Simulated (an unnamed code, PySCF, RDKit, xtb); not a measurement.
# Solving LiSiNHTe, step by step, part 2 of 2

Only the formula LiSiNHTe is given (odd number of electrons). Aim: find the structure of lowest free energy at 298.15 K, then its properties.

xtb, the unnamed code and PySCF; isolated molecules.

### 11 c117a at CCSD(T)/def2-SVP

The input, input.yaml:

```yaml
crystal:
  periodic: [false, false, false]
  atoms:
    - {symbol: Li, position_ang: [-1.224917, 0.005969, 1.752819]}
    - {symbol: "N", position_ang: [-1.822228, 0.113332, 0.074011]}
    - {symbol: Si, position_ang: [-0.806621, 1.237349, -0.639198]}
    - {symbol: Te, position_ang: [-0.654990, 2.156379, -2.797588]}
    - {symbol: H, position_ang: [-2.553072, -0.293001, -0.512093]}
basis:
  gaussian:
    orbitals: def2-SVP
magnetization:
  spin_polarized: true
  initial_magnetization: 1
correlation:
  method: ccsd_t
  frozen_orbitals: {H: 0, "N": 1, Si: 5, Te: 4, Li: 0}
scf:
  omitted_lower_state_checks: [cluster_reference]
```

Command:

```bash
$ dft run input.yaml --threads 1 --pin off --max-ram 2610MiB --events-out events.jsonl --progress --plain --runs-dir runs
```

Log, cut to the lines that bear on the results:

```text
Warning: RAYON_NUM_THREADS=1 ignored (pool sized by the plan → 1); use --threads N
Functional definition: HF
  name "HF"
[...]
823 factors; integrals over basis functions are off by at most 5.3e-4 eV
[...]
mean field -16824.98612170 eV, -618.3068355873 hartree, gradient 2.3e-6 eV, S^2 0.784235; 6 other end points of the search recorded, 0 dependent functions left out
10 core orbitals not correlated: weight in the atoms' cores, before any rotation towards them, 1.000 or more for the frozen orbitals, at most 0.000 for the correlated occupied ones
reference -16824.98612170 eV, -618.3068355873 hartree; 15, 14 occupied and 47, 48 virtual orbitals, 823 factors
second order -10.01399497 eV of doubles, -0.00000000 eV of singles
cycle   1  -10.12804545 eV  change   -1.1e-1 eV  update   1.1e-1
[...]
cycle  13  -10.56526245 eV  change   -1.0e-5 eV  update   2.9e-5
perturbative correction -0.44394104 eV, -0.0163145322 hartree
Total energy: -16835.99532519 eV, -618.7114163533 hartree
Checks for a lower state left out: cluster_reference
```

It took 18 s on 1 thread of Arm Neoverse V1, shared host.

### 12 Free energies and the winner

Energies in kcal/mol from c262a; G adds the thermal terms to the CCSD(T)/def2-SVP + MP2/def2-TZVPP - MP2/def2-SVP energy. The columns left of the relaxed level are at the tight-binding geometries.

```tsv
label	SMILES	spin	GFN2-xTB	HF/STO-3G	r2SCAN-D4/def2-SVP	PBE0-D3(BJ)/def2-SVP	HF/def2-SVP	MP2/def2-SVP	CCSD(T)/def2-SVP + MP2/def2-TZVPP - MP2/def2-SVP	G	share at equilibrium	T1
c262a	[Li]1[NH][Si][Te]1 ‡	doublet	0.0	0.0	0.0	0.0	0.0	0.0	0.0	0.0	100.0 %	0.020
c117a	[Li][NH][Si][Te] ‡	doublet	9.5	39.1	14.2	16.0	15.7	15.2	15.4	14.2	< 0.1 %	0.022
c150a	[NH][Si]1[Li][Te]1 ‡	doublet	10.8	30.0	28.6	29.2	33.1	35.8	22.4	20.4	< 0.1 %	0.036
```

‡ marks the bonded skeleton alone, with all bonds drawn single: no Lewis structure was assigned that passes a check against the bond lengths.

Lowest found: c262a, `[Li]1[NH][Si][Te]1` ‡, a doublet of point group Cs. Bond lengths: Li1–N2 1.867 Å, N2–Si3 1.657 Å, Li1–Te4 2.735 Å, Si3–Te4 2.418 Å, N2–H5 1.017 Å. Angles: Li1–N2–Si3 93.5°, N2–Li1–Te4 94.2°, N2–Si3–Te4 112.9°, Li1–Te4–Si3 59.5°, Li1–N2–H5 144.1°, Si3–N2–H5 122.4°.

```xyz
5

Li   -0.0858    0.1399   -0.8365
N    -1.2505    1.5883   -0.6588
Si   -2.4651    0.6620   -0.0171
Te   -1.8614   -1.6709    0.1870
H    -1.3494    2.5891   -0.8081
```

‡ marks the bonded skeleton alone, with all bonds drawn single: no Lewis structure was assigned that passes a check against the bond lengths.

### 13 Density, orbitals and dipole (PBE0/def2-TZVPD)

The input, input.yaml:

```yaml
crystal:
  periodic: [false, false, false]
  atoms:
    - symbol: Li
      position_ang: [-0.085830, 0.139863, -0.836538]
    - symbol: N
      position_ang: [-1.250511, 1.588290, -0.658796]
    - symbol: Si
      position_ang: [-2.465092, 0.661973, -0.017076]
    - symbol: Te
      position_ang: [-1.861397, -1.670926, 0.187006]
    - symbol: H
      position_ang: [-1.349408, 2.589094, -0.808139]
basis:
  gaussian: {orbitals: def2-TZVPD}
magnetization: {spin_polarized: true, initial_magnetization: 1}
hamiltonian: {xc: {name: PBE0}}
output: {forces: true, orbitals: {seedname: orbitals}}
```

Command:

```bash
$ dft run input.yaml --threads 1 --pin off --max-ram 2610MiB --events-out events.jsonl --progress --plain --runs-dir runs
```

Log, cut to the lines that bear on the results:

```text
Warning: RAYON_NUM_THREADS=1 ignored (pool sized by the plan → 1); use --threads N
[... 2 set-up lines as earlier in the session ...]
[...]
1168 factors; their error is unknown
[...]
mean field -16879.29285399 eV, -620.3025711887 hartree, gradient 3.3e-5 eV, S^2 0.758435; 2 other end points of the search recorded, 0 dependent functions left out
[...]
reference -16879.29289849 eV, -620.3025728240 hartree; 25, 24 occupied and 140, 141 virtual orbitals, 1168 factors
Total energy: -16879.29289849 eV, -620.3025728240 hartree
Atom 0 at    -0.085830     0.139863    -0.836538 Å, force    -0.038537    -0.012553     0.017183 eV/Å
Atom 1 at    -1.250511     1.588290    -0.658796 Å, force    -0.351642     0.099567     0.116878 eV/Å
Atom 2 at    -2.465092     0.661973    -0.017076 Å, force     0.411846     0.069045    -0.171760 eV/Å
Atom 3 at    -1.861397    -1.670926     0.187006 Å, force    -0.046166     0.132136    -0.006900 eV/Å
Atom 4 at    -1.349408     2.589094    -0.808139 Å, force     0.024499    -0.288195     0.044599 eV/Å
Dipole moment:     0.645075     0.412850    -0.325990 e Å
```

Run time: 17 s. Hardware: 1 thread of Arm Neoverse V1, shared host.

### 14 Frequencies after a tight-binding relaxation (GFN2-xTB)

The input, start.xyz:

```xyz
5
c262a
Li    -0.085830     0.139863    -0.836538
N     -1.250511     1.588290    -0.658796
Si    -2.465092     0.661973    -0.017076
Te    -1.861397    -1.670926     0.187006
H     -1.349408     2.589094    -0.808139
```

Command:

```bash
$ xtb start.xyz --gfn 2 --ohess tight --uhf 1
```

Log, cut to the lines that bear on the results:

```text
* xtb version 6.7.1
[...]
          :  # basis functions                  29          :
[...]
          :  # electrons                        17          :
[...]
          :  Hamiltonian                  GFN2-xTB          :
[...]
          :  net charge                          0          :
          :  unpaired electrons                  1          :
[...]
   *** convergence criteria satisfied after 18 iterations ***
[...]
   *** GEOMETRY OPTIMIZATION CONVERGED AFTER 9 ITERATIONS ***
[...]
   *** convergence criteria satisfied after 3 iterations ***
[...]
         ::                     SUMMARY                     ::
         :::::::::::::::::::::::::::::::::::::::::::::::::::::
         :: total energy              -8.513665365617 Eh    ::
         :: gradient norm              0.000078880633 Eh/a0 ::
         :: HOMO-LUMO gap              2.013374762899 eV    ::
         ::.................................................::
         :: SCC energy                -8.577956867210 Eh    ::
         :: -> isotropic ES            0.046962195868 Eh    ::
         :: -> anisotropic ES          0.001523633718 Eh    ::
         :: -> anisotropic XC         -0.005086945645 Eh    ::
         :: -> dispersion             -0.003794004017 Eh    ::
         :: repulsion energy           0.064291501593 Eh    ::
         :: add. restraining           0.000000000000 Eh    ::
         :: total charge               0.000000000018 e     ::
         :::::::::::::::::::::::::::::::::::::::::::::::::::::
[...]
         9        1.0003           -0.2667273              -7.2580 (HOMO)
        10                         -0.1927374              -5.2447 (LUMO)
[...]
     #   Z          covCN         q      C6AA      α(0)
     1   3          2.220     0.338    37.703    18.571
     2   7          2.388    -0.564    35.571     8.856
     3  14          2.460     0.320   184.007    29.662
     4  52          1.730    -0.189   437.115    38.651
     5   1          0.861     0.095     1.841     2.125
[...]
          | TOTAL ENERGY               -8.513665365559 Eh   |
          | TOTAL ENTHALPY             -8.490620781395 Eh   |
          | TOTAL FREE ENERGY          -8.527787103241 Eh   |
          | GRADIENT NORM               0.000079268368 Eh/α |
[...]
```

### 15 Electronic excitations (TD-PBE0/def2-SVPD)

The input, input.xyz:

```xyz
5

Li    -0.085830     0.139863    -0.836538
N     -1.250511     1.588290    -0.658796
Si    -2.465092     0.661973    -0.017076
Te    -1.861397    -1.670926     0.187006
H     -1.349408     2.589094    -0.808139
```

The input, calc.py:

```python
from pyscf import gto, dft, tdscf

system = gto.M(
    atom='input.xyz',
    verbose=3,
    spin=1,
    ecp={'Te': 'def2-svp'},
    max_memory=1860,
    basis='def2-svpd',
)

ks = dft.UKS(system, xc='pbe0')
ks = ks.density_fit(auxbasis='def2-universal-jkfit')
ks.max_cycle = 100
ks.grids.level = 2
ks.kernel()
if not ks.converged:
    ks = ks.newton().run(ks.mo_coeff, ks.mo_occ)

etot = ks.e_tot
print('E(%s) = %.9f' % ('PBE0', etot))

td = ks.TDA()
td.nstates = 5
td.kernel()
td.analyze()
roots = td.e * 27.211386
osc = td.oscillator_strength()
print('state   eV      nm      f')
for i, (w, f) in enumerate(zip(roots, osc), 1):
    print('%3d %9.4f %8.1f %9.5f' % (i, w, 1239.842 / w, f))
```

Command:

```bash
$ OMP_NUM_THREADS=1 python calc.py
```

Log:

```text
WARN: HOMO -0.621046460464196 >= LUMO -0.621046460464197

converged SCF energy = -620.128041422701  <S^2> = 0.75760789  2S+1 = 2.0075935
E(PBE0) = -620.128041423
Excitation energies (eV)
[1.21003502 1.8752307  2.9320857  3.04711714 3.24551636]

** Excitation energies and oscillator strengths **
state   eV      nm      f
  1    1.2100   1024.6   0.00047
  2    1.8752    661.2   0.01087
  3    2.9321    422.9   0.00023
  4    3.0471    406.9   0.00092
  5    3.2455    382.0   0.00830
```

The roots found:

```tsv
excited state	energy (eV)	strength
1	1.210	0.0005
2	1.875	0.0109
3	2.932	0.0002
4	3.047	0.0009
5	3.246	0.0083
```

### 16 The cation at the same geometry (PBE0/def2-TZVPD)

The input, input.yaml:

```yaml
basis:
  gaussian: {orbitals: def2-TZVPD}
crystal:
  periodic: [false, false, false]
  atoms:
    - {symbol: Li, position_ang: [-0.085830, 0.139863, -0.836538]}
    - {symbol: N, position_ang: [-1.250511, 1.588290, -0.658796]}
    - {symbol: Si, position_ang: [-2.465092, 0.661973, -0.017076]}
    - {symbol: Te, position_ang: [-1.861397, -1.670926, 0.187006]}
    - {symbol: H, position_ang: [-1.349408, 2.589094, -0.808139]}
total_charge: 1
hamiltonian: {xc: {name: PBE0}}
```

Command:

```bash
$ dft run input.yaml --threads 1 --pin off --max-ram 2610MiB --events-out events.jsonl --progress --plain --runs-dir runs
```

Log:

```text
Warning: RAYON_NUM_THREADS=1 ignored (pool sized by the plan → 1); use --threads N
[... 2 set-up lines as earlier in the session ...]
  parameter a = 0.25
  parameter kappa = 0.804
  parameter beta = 0.06672455060314922
  exchange = (1 - a)*pbe_x(kappa = kappa, mu = beta*pi^2/3) + a*exact_x
  correlation = pbe_c(beta = beta)
1168 factors; their error is unknown
mean field evaluation 1: about -16849.0888 eV, gradient 1.0e2 eV
mean field evaluation 2: about -16727.9408 eV, gradient 1.7e2 eV
mean field evaluation 4: about -16868.4262 eV, gradient 2.9e1 eV
mean field evaluation 8: about -16871.2979 eV, gradient 3.3e-1 eV
mean field evaluation 16: about -16871.4639 eV, gradient 3.5e-3 eV
mean field -16871.46387050 eV, -620.0148613519 hartree, gradient 3.3e-5 eV, S^2 0.000000; 2 other end points of the search recorded, 0 dependent functions left out
reference -16871.46390269 eV, -620.0148625350 hartree; 24, 24 occupied and 141, 141 virtual orbitals, 1168 factors
Total energy: -16871.46390269 eV, -620.0148625350 hartree
```

Wall time 7.2 s (1 thread of Arm Neoverse V1, shared host).

Difference from the parent: 7.83 eV. Only this spin of the product was run; a higher spin can lie lower.

### 17 The anion at the same geometry (PBE0/def2-TZVPD)

The input, input.yaml:

```yaml
crystal:
  periodic: [false, false, false]
  atoms:
    - {symbol: Li, position_ang: [-0.085830, 0.139863, -0.836538]}
    - {symbol: "N", position_ang: [-1.250511, 1.588290, -0.658796]}
    - {symbol: Si, position_ang: [-2.465092, 0.661973, -0.017076]}
    - {symbol: Te, position_ang: [-1.861397, -1.670926, 0.187006]}
    - {symbol: H, position_ang: [-1.349408, 2.589094, -0.808139]}
basis:
  gaussian:
    orbitals: def2-TZVPD
total_charge: -1
hamiltonian:
  xc: {name: PBE0}
scf:
  lower_state_search: "off"
```

Command:

```bash
$ dft run input.yaml --threads 1 --pin off --max-ram 2610MiB --events-out events.jsonl --progress --plain --runs-dir runs
```

Log, cut to the lines that bear on the results:

```text
Warning: RAYON_NUM_THREADS=1 ignored (pool sized by the plan → 1); use --threads N
[... 2 set-up lines as earlier in the session ...]
[...]
1168 factors; their error is unknown
[...]
mean field -16880.98982394 eV, -620.3649336838 hartree, gradient 3.1e-6 eV, S^2 0.000000; 0 other end points of the search recorded, 0 dependent functions left out
reference -16880.98986065 eV, -620.3649350331 hartree; 25, 25 occupied and 140, 140 virtual orbitals, 1168 factors
Total energy: -16880.98986065 eV, -620.3649350331 hartree
Checks for a lower state left out: stability, starts, cluster_reference, orbital_swaps, neighbouring_geometries, increment
```

It took 3.6 s on 1 thread of Arm Neoverse V1, shared host.

Parent less the species with the added electron: 1.70 eV.

### 18 The quartet at the same geometry (PBE0/def2-TZVPD)

input.yaml, as its differences from that of step 17:

```diff
@@ -11,6 +11,6 @@
     orbitals: def2-TZVPD
-total_charge: -1
+magnetization:
+  spin_polarized: true
+  initial_magnetization: 3
 hamiltonian:
   xc: {name: PBE0}
-scf:
-  lower_state_search: "off"
```

Command:

```bash
$ dft run input.yaml --threads 1 --pin off --max-ram 2610MiB --events-out events.jsonl --progress --plain --runs-dir runs
```

Log, cut to the lines that bear on the results:

```text
Warning: RAYON_NUM_THREADS=1 ignored (pool sized by the plan → 1); use --threads N
[... 7 set-up lines as earlier in the session ...]
1168 factors; their error is unknown
mean field evaluation 1: about -16862.8021 eV, gradient 5.5e1 eV
mean field evaluation 2: about -16740.7358 eV, gradient 1.2e2 eV
mean field evaluation 4: about -16874.4282 eV, gradient 1.6e1 eV
mean field evaluation 8: about -16876.3162 eV, gradient 3.5e-1 eV
mean field evaluation 16: about -16876.4839 eV, gradient 2.8e-3 eV
mean field evaluation 32: about -16875.5832 eV, gradient 4.2e0 eV
mean field -16876.48388554 eV, -620.1993435021 hartree, gradient 1.2e-5 eV, S^2 3.764826; 4 other end points of the search recorded, 0 dependent functions left out
reference -16876.48392744 eV, -620.1993450417 hartree; 26, 23 occupied and 139, 142 virtual orbitals, 1168 factors
Total energy: -16876.48392744 eV, -620.1993450417 hartree
```

Run time: 20 s. Hardware: 1 thread of Arm Neoverse V1, shared host.

It lies 2.81 eV above the doublet.

### 19 Stability of the SCF solution (PBE0/def2-SVP)

The input, job.py:

```python
from pyscf import gto, dft

mol = gto.M(
    atom=[
    ('Li', (-0.085830, 0.139863, -0.836538)),
    ('N', (-1.250511, 1.588290, -0.658796)),
    ('Si', (-2.465092, 0.661973, -0.017076)),
    ('Te', (-1.861397, -1.670926, 0.187006)),
    ('H', (-1.349408, 2.589094, -0.808139)),
],
    ecp={'Te': 'def2-svp'},
    basis='def2-svp',
    max_memory=1860,
    verbose=3,
    spin=1,
)

calc0 = dft.UKS(mol)
calc0.xc = 'pbe0'
calc0 = calc0.density_fit(auxbasis='def2-universal-jkfit')
calc0.max_cycle = 100
calc0.grids.level = 3
calc0.kernel()
if not calc0.converged:
    calc0 = calc0.newton().run(calc0.mo_coeff, calc0.mo_occ)

e_tot = calc0.e_tot
print('E = %.10f Eh' % e_tot)
mo_i, mo_e, stable_i, stable_e = calc0.stability(internal=True, external=True, return_status=True)
print('stable: internal', stable_i, 'external', stable_e)
```

Command:

```bash
$ OMP_NUM_THREADS=1 python job.py
```

Log:

```text
WARN: HOMO -0.621664688707908 >= LUMO -0.621664688707905

converged SCF energy = -620.117504900699  <S^2> = 0.75696778  2S+1 = 2.0069557
E = -620.1175049007 Eh
<class 'pyscf.df.df_jk.DFUKS'> wavefunction is stable in the internal stability analysis
<class 'pyscf.df.df_jk.DFUKS'> wavefunction is stable in the real -> complex stability analysis
<class 'pyscf.df.df_jk.DFUKS'> wavefunction has an UHF/UKS -> GHF/GKS instability
stable: internal True external False
```

The stability test raises a flag; for an open shell a flag towards a general spinor solution can be the free rotation of the spin.

### 20 Summary of results

The summary covers parts 1 to 2.

| quantity | value |
| --- | --- |
| lowest structure found | [Li]1[NH][Si][Te]1 ‡, doublet, Cs |
| next finalist | [Li][NH][Si][Te] ‡, doublet, 14.2 kcal/mol higher in G |
| share at equilibrium, among the finalists | 100.0 % |
| funnel | 79 starts, 31 minima at GFN2-xTB, 16 screening runs, 3 relaxed, 3 ranked |
| harmonic wavenumbers, lowest and highest (PBE0-D3(BJ)/def2-SVP) | 182 and 3638 cm⁻¹ |
| rotational constants, same geometry | 0.4007, 0.06444, 0.05552 cm⁻¹ |
| dipole moment (PBE0/def2-TZVPD) | 4.00 D |
| HOMO energy (highest over α and β) (PBE0/def2-TZVPD) | -5.93 eV |
| LUMO energy (lowest over α and β) (PBE0/def2-TZVPD) | -3.23 eV |
| lowest excitation (TD-PBE0/def2-SVPD) | 1.21 eV (f = 0.000) |
| strongest of the states computed, same level | 1.88 eV (f = 0.011) |
| vertical ionisation energy (to the singlet cation) | 7.83 eV |
| vertical electron affinity | 1.70 eV |
| vertical quartet less doublet | +2.81 eV |

The search ends on `[Li]1[NH][Si][Te]1` ‡. The next finalist is drawn with the same bonds, or is the same ion pair with the metal elsewhere. HF/STO-3G, r2SCAN-D4/def2-SVP, PBE0-D3(BJ)/def2-SVP, HF/def2-SVP and MP2/def2-SVP already put its bonding pattern lowest among the structures in one piece; GFN2-xTB favours the doublet [Si][N]1[LiH][Te]1 ‡ (c725a, not a finalist). Spin-orbit coupling, which matters for elements this heavy, is left out. One minimum inside the window was never screened. The stability test raises a flag; for an open shell a flag towards a general spinor solution can be the free rotation of the spin. The search is not exhaustive (a finite list of starts, one conformer a finalist), so a lower isomer can't be ruled out.

‡ marks the bonded skeleton alone, with all bonds drawn single: no Lewis structure was assigned that passes a check against the bond lengths.
